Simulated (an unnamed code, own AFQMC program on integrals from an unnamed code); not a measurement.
# The gallium atom (doublet): AFQMC on the coupled-cluster ladder, cc-pVTZ, part 2 of 2

unnamed code, Gaussian basis, and an in-house AFQMC program on its integrals; all values are calculated; cc-pVTZ, frozen cores.

**12. Phaseless AFQMC, CISD trial on UHF**

It reads the integrals that the CCSD(T) run on this determinant wrote.

The run is started by

```console
> afqmc ham --method phaseless --trial cisd --walkers 4000 --populations 20 --least-time 60 --time-step 0.005 --steps-per-block 50 --equilibration-blocks 28 --max-blocks 4000 --target-error 7e-05 --factor-cut 1e-05 --start spin_pure --seed 9184 --release-times 0.24,0.5,1,1.5 --release-step 0.02 --release-every 3 --taylor-order 6
```

Log:

```text
orbitals 29  electrons 2 1  factors 211 of 286
reference energy -1923.26188771 Eh
CCSD correlation -0.04653285 Eh in 9 cycles, weight of the determinant in the CISD state 0.9439
energy of the start -1923.308396 Eh
 block  time / (1/Eh)  mean weight  energy / Eh
     1     0.250  1.0000  -1923.308449
     2     0.500  0.9999  -1923.308552
     3     0.750  1.0000  -1923.308678
     4     1.000  0.9999  -1923.308792
     5     1.250  1.0001  -1923.308896
     6     1.500  0.9999  -1923.308988
     7     1.750  0.9998  -1923.309061
     8     2.000  1.0000  -1923.309174
     9     2.250  1.0000  -1923.309186
    10     2.500  0.9999  -1923.309226
    11     2.750  1.0000  -1923.309306
    12     3.000  1.0000  -1923.309329
    13     3.250  0.9999  -1923.309402
    14     3.500  1.0000  -1923.309413
    15     3.750  1.0000  -1923.309463
    16     4.000  0.9998  -1923.309444
    17     4.250  1.0001  -1923.309498
    18     4.500  1.0000  -1923.309491
    19     4.750  0.9999  -1923.309433
    20     5.000  0.9999  -1923.309445
    21     5.250  0.9999  -1923.309447
    22     5.500  0.9999  -1923.309532
    23     5.750  1.0000  -1923.309456
    24     6.000  0.9999  -1923.309495
    25     6.250  1.0000  -1923.309479
    26     6.500  1.0000  -1923.309383
    27     6.750  1.0000  -1923.309404
    28     7.000  1.0000  -1923.309455
    29     7.250  1.0001  -1923.309438
    30     7.500  1.0000  -1923.309513
    31     7.750  1.0000  -1923.309512
    32     8.000  1.0001  -1923.309567
    33     8.250  1.0000  -1923.309450
    34     8.500  1.0001  -1923.309356
    35     8.750  0.9999  -1923.309369
    36     9.000  1.0000  -1923.309431
    37     9.250  1.0000  -1923.309427
    38     9.500  1.0001  -1923.309486
    39     9.750  1.0001  -1923.309487
    40    10.000  1.0001  -1923.309510
    41    10.250  1.0001  -1923.309441
    42    10.500  1.0000  -1923.309450
    43    10.750  0.9997  -1923.309547
    44    11.000  0.9999  -1923.309460
    45    11.250  0.9999  -1923.309400
    46    11.500  1.0000  -1923.309381
    47    11.750  1.0000  -1923.309510
    48    12.000  0.9997  -1923.309921
    49    12.250  0.9998  -1923.309456
    50    12.500  1.0000  -1923.309402
    51    12.750  1.0000  -1923.309451
    52    13.000  0.9999  -1923.309464
    53    13.250  1.0000  -1923.309430
    54    13.500  0.9999  -1923.309495
    55    13.750  1.0001  -1923.309496
    56    14.000  1.0000  -1923.309482
    57    14.250  0.9999  -1923.309585
    58    14.500  0.9999  -1923.309368
    59    14.750  1.0001  -1923.309375
    60    15.000  0.9999  -1923.309404
    61    15.250  1.0001  -1923.309438
    62    15.500  0.9998  -1923.309439
    63    15.750  0.9999  -1923.309510
    64    16.000  0.9999  -1923.309480
    65    16.250  1.0001  -1923.309448
    66    16.500  0.9997  -1923.309327
    67    16.750  1.0000  -1923.309414
    68    17.000  1.0002  -1923.309477
    69    17.250  0.9999  -1923.309461
    70    17.500  1.0001  -1923.309530
    71    17.750  0.9999  -1923.309457
    72    18.000  1.0000  -1923.309454
    73    18.250  1.0000  -1923.309489
    74    18.500  1.0000  -1923.309392
    75    18.750  0.9999  -1923.309417
    76    19.000  1.0000  -1923.309529
    77    19.250  0.9999  -1923.309518
    78    19.500  1.0000  -1923.309549
error from the spread of 20 populations
released: time / (1/Eh)  energy / Eh  error  mean overlap
  0.24  -1923.309497  0.000031  0.9995
  0.50  -1923.309499  0.000018  0.9986
  1.00  -1923.309553  0.000014  0.9961
  1.50  -1923.309558  0.000011  0.9945
energy -1923.309468 +/- 0.000023 Eh
```

Energy -52335.9168 ± 0.0006 eV. Caveats: constraint bias not in the error.

**13. Phaseless AFQMC, single-determinant trial on UHF**

It reads the integrals that the CCSD(T) run on this determinant wrote.

The run is started by

```console
> afqmc ham --method phaseless --trial hf --walkers 4000 --populations 20 --least-time 40 --time-step 0.005 --steps-per-block 20 --equilibration-blocks 112 --max-blocks 4000 --target-error 0.00033 --factor-cut 1e-05 --start spin_pure --seed 2908 --taylor-order 6
```

Log:

```text
orbitals 29  electrons 2 1  factors 211 of 286
reference energy -1923.26188771 Eh
CCSD correlation -0.04653285 Eh in 9 cycles, weight of the determinant in the CISD state 0.9439
energy of the start -1923.261969 Eh
 block  time / (1/Eh)  mean weight  energy / Eh
     1     0.100  1.0001  -1923.266878
     2     0.200  1.0002  -1923.271008
     3     0.300  1.0003  -1923.274700
     4     0.400  1.0001  -1923.278004
     5     0.500  1.0001  -1923.280612
     6     0.600  1.0002  -1923.283075
     7     0.700  1.0002  -1923.285391
     8     0.800  1.0001  -1923.287247
     9     0.900  1.0001  -1923.288813
    10     1.000  0.9999  -1923.290464
    11     1.100  1.0001  -1923.291954
    16     1.600  0.9999  -1923.297075
    21     2.100  0.9999  -1923.300507
    26     2.600  1.0000  -1923.303547
    31     3.100  1.0000  -1923.305707
    36     3.600  1.0000  -1923.306200
    41     4.100  1.0000  -1923.307265
    46     4.600  1.0001  -1923.309387
    51     5.100  0.9999  -1923.309120
    56     5.600  1.0000  -1923.308709
    61     6.100  1.0000  -1923.309360
    66     6.600  0.9999  -1923.309418
    71     7.100  1.0001  -1923.309981
    76     7.600  0.9999  -1923.308500
    81     8.100  0.9999  -1923.309279
    86     8.600  1.0001  -1923.308630
    91     9.100  0.9999  -1923.307524
    96     9.600  1.0000  -1923.307159
   101    10.100  0.9999  -1923.308940
   106    10.600  0.9999  -1923.308171
   111    11.100  1.0000  -1923.308010
   116    11.600  1.0001  -1923.309359
   121    12.100  1.0002  -1923.309160
   126    12.600  0.9999  -1923.309857
   131    13.100  0.9999  -1923.307466
   136    13.600  1.0001  -1923.306396
   141    14.100  0.9999  -1923.307451
   146    14.600  1.0002  -1923.307815
   151    15.100  1.0000  -1923.308115
   156    15.600  1.0001  -1923.306826
   161    16.100  0.9998  -1923.307359
   166    16.600  1.0000  -1923.307975
   171    17.100  0.9998  -1923.307586
   176    17.600  0.9996  -1923.306415
   181    18.100  1.0000  -1923.305711
   186    18.600  1.0000  -1923.305209
   191    19.100  0.9999  -1923.306211
   196    19.600  1.0001  -1923.306902
   201    20.100  1.0001  -1923.306142
error from the spread of 20 populations
energy -1923.307320 +/- 0.000310 Eh
```

Energy -52335.8584 ± 0.0084 eV. Caveats: constraint bias not in the error.

**14. Free-projection AFQMC, CISD trial on UHF**

It reads the integrals that the CCSD(T) run on this determinant wrote.

The run is started by

```console
> afqmc ham --method free --trial cisd --walkers 4000 --time-step 0.03 --max-blocks 4000 --target-error 0.00013 --factor-cut 1e-05 --seed 3869 --times 0,0.3,0.6,1.2,1.8,2.4,3.6,4.8,6 --taylor-order 8
```

Log:

```text
orbitals 29  electrons 2 1  factors 211 of 286
reference energy -1923.26188771 Eh
CCSD correlation -0.04653285 Eh in 9 cycles, weight of the determinant in the CISD state 0.9439
repeat  energy at the last time / Eh  error
    10  -1923.309587  0.000013
    20  -1923.309583  0.000010
    30  -1923.309580  0.000008
time / (1/Eh)  energy / Eh  error  mean overlap
  0.00  -1923.308419  0.000000  1.0595
  0.30  -1923.308880  0.000002  1.0588
  0.60  -1923.309135  0.000003  1.0594
  1.20  -1923.309390  0.000004  1.0569
  1.80  -1923.309485  0.000004  1.0570
  2.40  -1923.309526  0.000004  1.0570
  3.60  -1923.309556  0.000005  1.0586
  4.80  -1923.309556  0.000009  1.0591
  6.00  -1923.309580  0.000007  1.0609
energy -1923.309580 +/- 0.000007 Eh
```

Hardware: 1 × NVIDIA H100 80GB HBM3 with 2 threads of AMD EPYC 7R13 (Zen 3), shared host.

Energy -52335.9199 ± 0.0002 eV. Caveats: remainder of the start not in the error.

**15. All levels side by side**

The full CI on restricted orbitals is not used as the yardstick for these unrestricted rows.

On the UHF determinant, counted from CCSD(T) (a yardstick, not exact):

```
                                                              level  energy (eV)  from CCSD(T) (meV)  statistical error (meV)
                                                                 HF  -52334.6221             +1289.5                               
                                                                MP2  -52335.5304              +381.2                               
                                                               CCSD  -52335.8883               +23.3                               
                                                            CCSD(T)  -52335.9116                 0.0                               
              Phaseless AFQMC, CISD trial, step 0.005, 4000 walkers  -52335.9168                -5.2                      0.6
Phaseless AFQMC, single-determinant trial, step 0.005, 4000 walkers  -52335.8584               +53.2                      8.4
         Free-projection AFQMC, CISD trial, step 0.03, 4000 walkers  -52335.9199                -8.3                      0.2
```

The functionals' totals stand on their own zeros and serve differences with other points: PBE -52369.675 eV; r2SCAN -52377.163 eV; PBE0 -52370.729 eV; B3LYP -52379.123 eV; wB97M-V -52374.880 eV; B2PLYP -52366.468 eV.

**16. What came out**

This closing draws on all 2 parts.

| quantity | value |
| --- | --- |
| Phaseless AFQMC, CISD trial on UHF from CCSD(T) | -5.2 ± 0.6 meV |
| Phaseless AFQMC, single-determinant trial on UHF from CCSD(T) | +53.2 ± 8.4 meV |
| Free-projection AFQMC, CISD trial on UHF from CCSD(T) | -8.3 ± 0.2 meV |

On UHF the phaseless walk with the CISD trial lies -5.2 meV from CCSD(T), 8 times its error bar. A single-determinant trial moves the result by +58.4 meV. Free projection has no constraint; at the last time it gives -8.3 ± 0.2 meV, and from a start that isn't spin pure other spins can mix in. Error bars are statistical and leave out the constraint, the time step and what remains of the start.
